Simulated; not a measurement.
# B8Br23O: the cost of one run

Method: DFT, PBE, plane-wave PAW, default files, scalar-relativistic.

1 further run of the same task is left out (it didn't finish).

**1. The system as given**

Symmetry: Cm, No. 8, monoclinic system. Conventional cell: a = 12.861 Å, b = 13.693 Å, c = 12.861 Å, α = 90.00°, β = 120.00°, γ = 90.00°. B (site symmetry m) has 2 Br at 1.90 Å and 1 O at 1.90 Å as nearest neighbours. B (site symmetry m) is surrounded by 3 Br at 1.90 Å. Around B (site symmetry 1) lie 3 Br at 1.90 Å. O (site symmetry m) has 1 B at 1.90 Å as nearest neighbours. Around Br (site symmetry m) lie 1 B at 1.90 Å. Only part of the 24 independent sites is listed.

Structure file:

```
CELL_PARAMETERS angstrom
-9.64560 5.56889 6.84660
9.64560 -5.56889 6.84660
3.21520 5.56889 -6.84660
ATOMIC_POSITIONS crystal
B 0.45833 0.29167 0.50000
B 0.95833 0.79167 0.50000
B 0.95833 0.29167 0.00000
B 0.45833 0.79167 0.00000
B 0.54167 0.70833 0.50000
B 0.04167 0.20833 0.50000
B 0.04167 0.70833 0.00000
B 0.54167 0.20833 0.00000
O 0.30657 0.14858 0.20514
Br 0.80657 0.64858 0.20514
Br 0.80657 0.14858 0.70515
Br 0.30657 0.64858 0.70515
Br 0.39858 0.71701 0.36558
Br 0.89858 0.21701 0.36558
Br 0.89858 0.71701 0.86558
Br 0.39858 0.21701 0.86558
Br 0.46701 0.44343 0.66043
Br 0.96701 0.94343 0.66043
Br 0.96701 0.44343 0.16043
Br 0.46701 0.94343 0.16043
Br 0.69343 0.85142 0.79485
Br 0.19343 0.35142 0.79485
Br 0.19343 0.85142 0.29485
Br 0.69343 0.35142 0.29485
Br 0.60142 0.28299 0.63442
Br 0.10143 0.78299 0.63442
Br 0.10143 0.28299 0.13442
Br 0.60142 0.78299 0.13442
Br 0.53299 0.55657 0.33957
Br 0.03299 0.05657 0.33957
Br 0.03299 0.55657 0.83957
Br 0.53299 0.05657 0.83957
```

Atom 9 of the input is the impurity.

**2. First run, atoms as given**

The input, input.yaml:

```yaml
crystal:
  lattice:
    - [-9.6456001581, 5.5688898478, 6.8466]
    - [9.6456001581, -5.5688898478, 6.8466]
    - [3.2152000527, 5.5688898478, -6.8466]
  atoms:
    - { symbol: B, position: [0.4583333334, 0.2916666666, 0.5] }
    - { symbol: B, position: [0.9583333334, 0.7916666666, 0.5] }
    - { symbol: B, position: [0.9583333334, 0.2916666666, 0.0] }
    - { symbol: B, position: [0.4583333334, 0.7916666666, 0.0] }
    - { symbol: B, position: [0.5416666666, 0.7083333334, 0.5] }
    - { symbol: B, position: [0.0416666667, 0.2083333334, 0.5] }
    - { symbol: B, position: [0.0416666667, 0.7083333334, 0.0] }
    - { symbol: B, position: [0.5416666666, 0.2083333334, 0.0] }
    - { symbol: O, position: [0.30657, 0.148575, 0.205145] }
    - { symbol: Br, position: [0.80657, 0.648575, 0.205145] }
    - { symbol: Br, position: [0.80657, 0.148575, 0.705145] }
    - { symbol: Br, position: [0.30657, 0.648575, 0.705145] }
    - { symbol: Br, position: [0.398575, 0.717005, 0.36558] }
    - { symbol: Br, position: [0.898575, 0.217005, 0.36558] }
    - { symbol: Br, position: [0.898575, 0.717005, 0.86558] }
    - { symbol: Br, position: [0.398575, 0.217005, 0.86558] }
    - { symbol: Br, position: [0.467005, 0.44343, 0.660435] }
    - { symbol: Br, position: [0.967005, 0.94343, 0.660435] }
    - { symbol: Br, position: [0.967005, 0.44343, 0.160435] }
    - { symbol: Br, position: [0.467005, 0.94343, 0.160435] }
    - { symbol: Br, position: [0.69343, 0.851425, 0.794855] }
    - { symbol: Br, position: [0.19343, 0.351425, 0.794855] }
    - { symbol: Br, position: [0.19343, 0.851425, 0.294855] }
    - { symbol: Br, position: [0.69343, 0.351425, 0.294855] }
    - { symbol: Br, position: [0.601425, 0.282995, 0.63442] }
    - { symbol: Br, position: [0.101425, 0.782995, 0.63442] }
    - { symbol: Br, position: [0.101425, 0.282995, 0.13442] }
    - { symbol: Br, position: [0.601425, 0.782995, 0.13442] }
    - { symbol: Br, position: [0.532995, 0.55657, 0.339565] }
    - { symbol: Br, position: [0.032995, 0.05657, 0.339565] }
    - { symbol: Br, position: [0.032995, 0.55657, 0.839565] }
    - { symbol: Br, position: [0.532995, 0.05657, 0.839565] }
total_charge: -1
kpoints:
  mp_grid: { grid: [3, 3, 3] }
scf:
  occupations: { method: fermi_dirac, width: 0.01 }
hamiltonian:
  xc: pbe
  pseudopotentials: { kind: paw }
output:
  forces: true
  stress: true
  populations: true
  efg:
    quadrupole_moments_barn: { B: 0.04059, O: -0.02558, Br: 0.2579 }
    contact_densities: true
  write_density: true
  write_potential: true
  elf: true
  volumetric_format: npy
```

Command:

```bash
$ dft run input.yaml --threads 1 --pin off --max-ram 3072MiB --backend cpu --events-out ev --progress --plain --runs-dir out
```

What time and memory should one allow on 1 thread of Intel Xeon at 2.50GHz (Skylake/Cascade Lake), shared host?

About 7.4 min, with a peak of 1.8 GiB.
